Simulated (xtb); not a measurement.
# AlSiNH4F2 ((F)2Al-NH-SiH3): GFN2-xTB

Wanted: a geometry optimisation of AlSiNH4F2 ((F)2Al-NH-SiH3). 

The calculation is run with xtb 6.7.1 later snapshot.

4 further runs of the same task are left out: 4 set aside as unsound or not needed.

### 1 The structure to begin with

AlSiNH4F2: 9 atoms, total charge 0, spin state singlet. Geometry: a GFN2-xTB relaxation, a rough one for these elements and not checked as a minimum. The run starts from this shape.

Bond lengths: Al1–F2 1.643 Å, Al1–F3 1.646 Å, Al1–N4 1.779 Å, N4–Si5 1.751 Å, N4–H6 1.011 Å, Si5–H7 1.468 Å, Si5–H8 1.468 Å, Si5–H9 1.459 Å. Some angles: F2–Al1–F3 116.6°, F2–Al1–N4 122.0°, F3–Al1–N4 121.4°, Al1–N4–Si5 131.6°, Al1–N4–H6 114.2°, Si5–N4–H6 114.1°, N4–Si5–H7 106.5°, N4–Si5–H8 108.4°, N4–Si5–H9 106.8°, H7–Si5–H8 110.0°.

### 2 A structure relaxation at GFN2-xTB

struc.xyz reads:

```xyz
9

Al    -1.24774    -0.89616    -0.85128
F     -2.30667     0.28351    -1.28348
F     -1.63884    -2.43337    -1.29072
N      0.25003    -0.53954     0.04078
Si     0.90499     0.96106     0.66183
H      0.80151    -1.35642     0.26703
H      2.30524     1.01783     0.22592
H      0.83536     0.92533     2.12819
H      0.09612     2.03777     0.10172
```

Launch:

```
$ xtb struc.xyz --gfn 2 -c 0 -o vtight --parallel 1 | tee struc.out
```

What it wrote:

```text
* xtb version 6.7.1
   ID    Z sym.   atoms
    1   13 Al     1
    2    9 F      2, 3
    3    7 N      4
    4   14 Si     5
    5    1 H      6-9

           -------------------------------------------------
          |                Calculation Setup                |
           -------------------------------------------------

          program call               : xtb struc.xyz --gfn 2 -c 0 -o vtight --parallel 1
          coordinate file            : struc.xyz
          omp threads                :                     1

           -------------------------------------------------
          |                 G F N 2 - x T B                 |
           -------------------------------------------------

      * Hamiltonian:
        H0-scaling (s, p, d)           1.850000    2.230000    2.230000
        zeta-weighting                 0.500000
      * Dispersion:
        s8                             2.700000
        a1                             0.520000
        a2                             5.000000
        s9                             5.000000
      * Repulsion:
        kExp                           1.500000    1.000000
        rExp                           1.000000
      * Coulomb:
        alpha                          2.000000
        third order                    shell-resolved
        anisotropic                    true
        a3                             3.000000
        a5                             4.000000
        cn-shift                       1.200000
        cn-exp                         4.000000
        max-rad                        5.000000

          ...................................................
          :                      SETUP                      :
          :.................................................:
          :  # basis functions                  36          :
          :  # atomic orbitals                  34          :
          :  # shells                           16          :
          :  # electrons                        30          :
          :  max. iterations                   250          :
          :  Hamiltonian                  GFN2-xTB          :
          :  restarted?                      false          :
          :  GBSA solvation                  false          :
          :  PC potential                    false          :
          :  electronic temp.          300.0000000     K    :
          :  accuracy                    1.0000000          :
          :  -> integral cutoff          0.2500000E+02      :
          :  -> integral neglect         0.1000000E-07      :
          :  -> SCF convergence          0.1000000E-05 Eh   :
          :  -> wf. convergence          0.1000000E-03 e    :
          :  Broyden damping             0.4000000          :
          :  net charge                          0          :
          :  unpaired electrons                  0          :
          ...................................................

 iter      E             dE          RMSdq      gap      omega  full diag
   1    -17.4527360 -0.174527E+02  0.153E+01    4.10       0.0  T
   2    -17.5217479 -0.690119E-01  0.829E+00    4.11       1.0  T
   3    -17.5229826 -0.123473E-02  0.496E+00    3.00       1.0  T
[... 9 lines of this table left out ...]
  13    -17.5434312 -0.215209E-09  0.196E-04    3.40     170.0  T

   *** convergence criteria satisfied after 13 iterations ***

         #    Occupation            Energy/Eh            Energy/eV
      -------------------------------------------------------------
         1        2.0000           -0.8120010             -22.0957
       ...           ...                  ...                  ...
         9        2.0000           -0.5054103             -13.7529
        10        2.0000           -0.4972467             -13.5308
        11        2.0000           -0.4897093             -13.3257
[... 8 lines of this table left out ...]
        20                         -0.1373314              -3.7370
       ...                                ...                  ...
        34                          1.1360139              30.9125
      -------------------------------------------------------------
                  HL-Gap            0.1249896 Eh            3.4011 eV
             Fermi-level           -0.3391363 Eh           -9.2284 eV

 SCC (total)                   0 d,  0 h,  0 min,  0.006 sec
 SCC setup                      ...        0 min,  0.000 sec (  1.065%)
 Dispersion                     ...        0 min,  0.000 sec (  0.546%)
 classical contributions        ...        0 min,  0.000 sec (  0.110%)
 integral evaluation            ...        0 min,  0.001 sec ( 13.628%)
 iterations                     ...        0 min,  0.004 sec ( 61.077%)
 molecular gradient             ...        0 min,  0.001 sec ( 22.255%)
 printout                       ...        0 min,  0.000 sec (  1.143%)

[... 3 lines left out ...]
         :: total energy             -17.441478056046 Eh    ::
[... 32 lines left out ...]
          :   energy convergence         0.1000000E-06 Eh   :
          :   grad. convergence          0.2000000E-03 Eh/α :
[... 26 lines left out ...]
 * total energy  :   -17.4414781 Eh     change       -0.1718803E-09 Eh
[... 17 lines left out ...]
 * total energy  :   -17.4414782 Eh     change       -0.1594877E-06 Eh
[... 17 lines left out ...]
 * total energy  :   -17.4414788 Eh     change       -0.6266695E-06 Eh
[... 16 lines left out ...]
 * total energy  :   -17.4414791 Eh     change       -0.2289828E-06 Eh
[... 15 lines left out ...]
 * total energy  :   -17.4414792 Eh     change       -0.1550706E-06 Eh
[... 16 lines left out ...]
 * total energy  :   -17.4414793 Eh     change       -0.8209764E-07 Eh
[... 4 lines left out ...]
   *** GEOMETRY OPTIMIZATION CONVERGED AFTER 6 ITERATIONS ***
[... 2 lines left out ...]
 total energy gain   :        -0.0000013 Eh       -0.0008 kcal/mol
[... 15 lines left out ...]
 final structure:
[... 32 lines left out ...]
          |                Final Singlepoint                |
[... 18 lines left out ...]
          :  -> SCF convergence          0.1000000E-05 Eh   :
          :  -> wf. convergence          0.1000000E-03 e    :
[... 10 lines left out ...]
   *** convergence criteria satisfied after 3 iterations ***
[... 16 lines left out ...]
 SCC (total)                   0 d,  0 h,  0 min,  0.003 sec
 SCC setup                      ...        0 min,  0.000 sec (  1.313%)
 Dispersion                     ...        0 min,  0.000 sec (  0.507%)
 classical contributions        ...        0 min,  0.000 sec (  0.175%)
 integral evaluation            ...        0 min,  0.001 sec ( 22.117%)
 iterations                     ...        0 min,  0.001 sec ( 32.636%)
 molecular gradient             ...        0 min,  0.001 sec ( 40.166%)
 printout                       ...        0 min,  0.000 sec (  2.711%)

         :::::::::::::::::::::::::::::::::::::::::::::::::::::
         ::                     SUMMARY                     ::
         :::::::::::::::::::::::::::::::::::::::::::::::::::::
         :: total energy             -17.441479308545 Eh    ::
         :: gradient norm              0.000069065349 Eh/a0 ::
         :: HOMO-LUMO gap              3.400597292614 eV    ::
         ::.................................................::
         :: SCC energy               -17.543369332857 Eh    ::
         :: -> isotropic ES            0.086149319564 Eh    ::
         :: -> anisotropic ES          0.004519825290 Eh    ::
         :: -> anisotropic XC         -0.002008861945 Eh    ::
         :: -> dispersion             -0.004932166003 Eh    ::
         :: repulsion energy           0.101890024313 Eh    ::
         :: add. restraining           0.000000000000 Eh    ::
         :: total charge              -0.000000000000 e     ::
         :::::::::::::::::::::::::::::::::::::::::::::::::::::

           -------------------------------------------------
          |                Property Printout                |
           -------------------------------------------------

    * Orbital Energies and Occupations

         #    Occupation            Energy/Eh            Energy/eV
      -------------------------------------------------------------
         1        2.0000           -0.8120002             -22.0957
       ...           ...                  ...                  ...
         3        2.0000           -0.7369606             -20.0537
         4        2.0000           -0.5844888             -15.9047
         5        2.0000           -0.5376964             -14.6315
[... 20 lines of this table left out ...]
        26                          0.0046952               0.1278
       ...                                ...                  ...
        34                          1.1352263              30.8911
      -------------------------------------------------------------
                  HL-Gap            0.1249697 Eh            3.4006 eV
             Fermi-level           -0.3391579 Eh           -9.2290 eV

     #   Z          covCN         q      C6AA      α(0)
     1  13          2.240     0.500   116.590    23.867
     2   9          0.672    -0.249    11.768     4.050
     3   9          0.672    -0.252    11.809     4.057
[... 5 lines of this table left out ...]
     9   1          0.920    -0.075     4.762     3.413

 Mol. C6AA /au·bohr⁶  :       1599.972954
 Mol. C8AA /au·bohr⁸  :      70581.979427
 Mol. α(0) /au        :         71.398270

Wiberg/Mayer (AO) data.
largest (>0.10) Wiberg bond orders for each atom

 ---------------------------------------------------------------------------
     #   Z sym  total        # sym  WBO       # sym  WBO       # sym  WBO
 ---------------------------------------------------------------------------
     1  13      3.837 --     4      1.271     2      1.233     3      1.223
     2   9      1.315 --     1      1.233
     3   9      1.308 --     1      1.223
     4   7      3.328 --     1      1.271     5      0.951     6      0.924
     5  14      3.691 --     4      0.951     9      0.892     7      0.890
                             8      0.890
     6   1      0.969 --     4      0.924
     7   1      0.992 --     5      0.890
     8   1      0.992 --     5      0.890
     9   1      0.994 --     5      0.892
 ---------------------------------------------------------------------------

Topologies differ in total number of bonds
Writing topology from bond orders to xtbtopo.mol

molecular dipole:
                 x           y           z       tot (Debye)
 q only:        1.069       0.451       0.688
   full:        0.955       0.192       0.598       2.905
molecular quadrupole (traceless):
                xx          xy          yy          xz          yz          zz
 q only:       -1.691      -1.459       0.057      -3.258      -1.437       1.635
  q+dip:       -1.366      -2.930      -0.551      -3.600      -2.448       1.917
   full:       -2.302      -2.133      -1.057      -5.418      -2.505       3.359

           -------------------------------------------------
          |                Geometry Summary                 |
           -------------------------------------------------

      molecular mass/u    :      111.1023098
   center of mass at/Å    :       -0.6815215      -0.3870422      -0.4498080
  moments of inertia/u·Å² :        0.8275773E+02   0.3280483E+03   0.4049670E+03
rotational constants/cm⁻¹ :        0.2036986E+00   0.5138765E-01   0.4162717E-01

 * 8 selected distances

     #   Z          #   Z                                           value/Å
     1  13          2   9                                         1.6435805
     1  13          3   9                                         1.6457489
     1  13          4   7                                         1.7792727 (max)
     4   7          5  14                                         1.7513076
     4   7          6   1                                         1.0113589 (min)
     5  14          7   1                                         1.4676653
     5  14          8   1                                         1.4684833
     5  14          9   1                                         1.4585071

 * 5 distinct bonds (by element types)

   Z      Z             #   av. dist./Å        max./Å        min./Å
   1 H    7 N           1     1.0113589     1.0113589     1.0113589
   7 N   13 Al          1     1.7792727     1.7792727     1.7792727
   9 F   13 Al          2     1.6446647     1.6457489     1.6435805
   1 H   14 Si          3     1.4648852     1.4684833     1.4585071
   7 N   14 Si          1     1.7513076     1.7513076     1.7513076

optimized geometry written to: xtbopt.xyz

           -------------------------------------------------
          | TOTAL ENERGY              -17.441479308545 Eh   |
          | GRADIENT NORM               0.000069065349 Eh/α |
          | HOMO-LUMO GAP               3.400597292614 eV   |
           -------------------------------------------------

------------------------------------------------------------------------
------------------------------------------------------------------------
 total:
 * wall-time:     0 d,  0 h,  0 min,  0.043 sec
 *  cpu-time:     0 d,  0 h,  0 min,  0.043 sec
 * ratio c/w:     0.997 speedup
 SCF:
 * wall-time:     0 d,  0 h,  0 min,  0.006 sec
 *  cpu-time:     0 d,  0 h,  0 min,  0.006 sec
 * ratio c/w:     1.000 speedup
 ANC optimizer:
 * wall-time:     0 d,  0 h,  0 min,  0.029 sec
 *  cpu-time:     0 d,  0 h,  0 min,  0.028 sec
 * ratio c/w:     0.996 speedup
```

Standard error:

```text
normal termination of xtb
```

Run time: 0.054 s. Hardware: 1 thread of Arm Neoverse V1, shared host.

Step by step:

```
step  energy from the first frame kept (eV)
   0                                 0.0000
   1                                 0.0000
   2                                 0.0000
   3                                 0.0000
   4                                 0.0000
   5                                 0.0000
```

After the run. Bond lengths: Al1–F2 1.644 Å, Al1–F3 1.646 Å, Al1–N4 1.779 Å, N4–Si5 1.751 Å, N4–H6 1.011 Å, Si5–H7 1.468 Å, Si5–H8 1.468 Å, Si5–H9 1.459 Å. Some angles: F2–Al1–F3 116.6°, F2–Al1–N4 122.1°, F3–Al1–N4 121.3°, Al1–N4–Si5 131.9°, Al1–N4–H6 114.0°, Si5–N4–H6 114.1°, N4–Si5–H7 106.5°, N4–Si5–H8 108.4°, N4–Si5–H9 106.8°, H7–Si5–H8 110.1°.

### 3 Summary of results

At GFN2-xTB:

| quantity | value |
| --- | --- |
| total energy at the end | -17.44148 Eh |
| dipole moment | 2.90 D |
| HOMO energy | -10.93 eV |
| LUMO energy | -7.53 eV |
| HOMO–LUMO gap | 3.40 eV |
| dispersion energy | -12.95 kJ/mol |
| mean polarisability (D4 model) | 71.4 bohr³ |

**Reading.** At the final geometry: Bond lengths: Al1–F2 1.644 Å, Al1–F3 1.646 Å, Al1–N4 1.779 Å, N4–Si5 1.751 Å, N4–H6 1.011 Å, Si5–H7 1.468 Å, Si5–H8 1.468 Å, Si5–H9 1.459 Å. Some angles: F2–Al1–F3 116.6°, F2–Al1–N4 122.1°, F3–Al1–N4 121.3°, Al1–N4–Si5 131.9°, Al1–N4–H6 114.0°, Si5–N4–H6 114.1°, N4–Si5–H7 106.5°, N4–Si5–H8 108.4°, N4–Si5–H9 106.8°, H7–Si5–H8 110.1°. The optimisation took 6 steps and changed the energy by -0.000 eV. Mulliken charges run from -0.42 on N4 to +0.50 on Al1.
